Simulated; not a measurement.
# ZrF4: shifting one sublattice and further scans

Method: DFT LDA, scalar-relativistic, plane waves, PAW.

**1. The structure to begin with**

It takes space group P4/mmm (No. 123, tetragonal). Conventional cell: a = 4.231 Å, b = 4.231 Å, c = 19.586 Å, α = 90.00°, β = 90.00°, γ = 90.00°. Zr (site symmetry 4/mmm) is surrounded by 6 F at 1.95 to 2.12 Å. F (site symmetry 4mm) is surrounded by 1 Zr at 1.95 Å. Around F (site symmetry mmm) lie 2 Zr at 2.12 Å.

As a file:

```xyz
5
Lattice="4.2310 0.0000 0.0000 0.0000 4.2310 0.0000 0.0000 0.0000 19.5856" Properties=species:S:1:pos:R:3 pbc="T T T"
Zr    0.0000    0.0000    9.7928
F     0.0000    0.0000   11.7385
F     2.1155    0.0000    9.7928
F     0.0000    2.1155    9.7928
F     0.0000    0.0000    7.8471
```

Source of the structure: the Materials Project (structure only). Such an entry need not be the stable form.

**2. Probe: one point on a coarse mesh**

input.yaml

```yaml
crystal:
  lattice:
    - [4.231018, 0.0, 0.0]
    - [0.0, 4.231018, 0.0]
    - [0.0, 0.0, 19.585596]
  atoms:
    - { symbol: Zr, position: [0.0, 0.0, 0.5] }
    - { symbol: F, position: [0.0, 0.0, 0.599344] }
    - { symbol: F, position: [0.5, 0.0, 0.5] }
    - { symbol: F, position: [0.0, 0.5, 0.5] }
    - { symbol: F, position: [0.0, 0.0, 0.400656] }
basis:
  ecutwfc: 420
kpoints:
  mp_grid: { grid: [4, 4, 1] }
hamiltonian:
  xc: lda
scf:
  occupations: { method: gaussian, width: 0.1 }
output:
  forces: true
  stress: true
  eigenvalues: true
```

Run with:

```
> dft run input.yaml --threads 1 --pin off --max-ram 1228MiB --backend cpu --events-out ev --progress --plain --runs-dir out
```

Q: Estimate wall time and peak memory on 1 thread of an x86-64 CPU, shared host.

About 3.5 s, with a peak of 0.5 GiB.
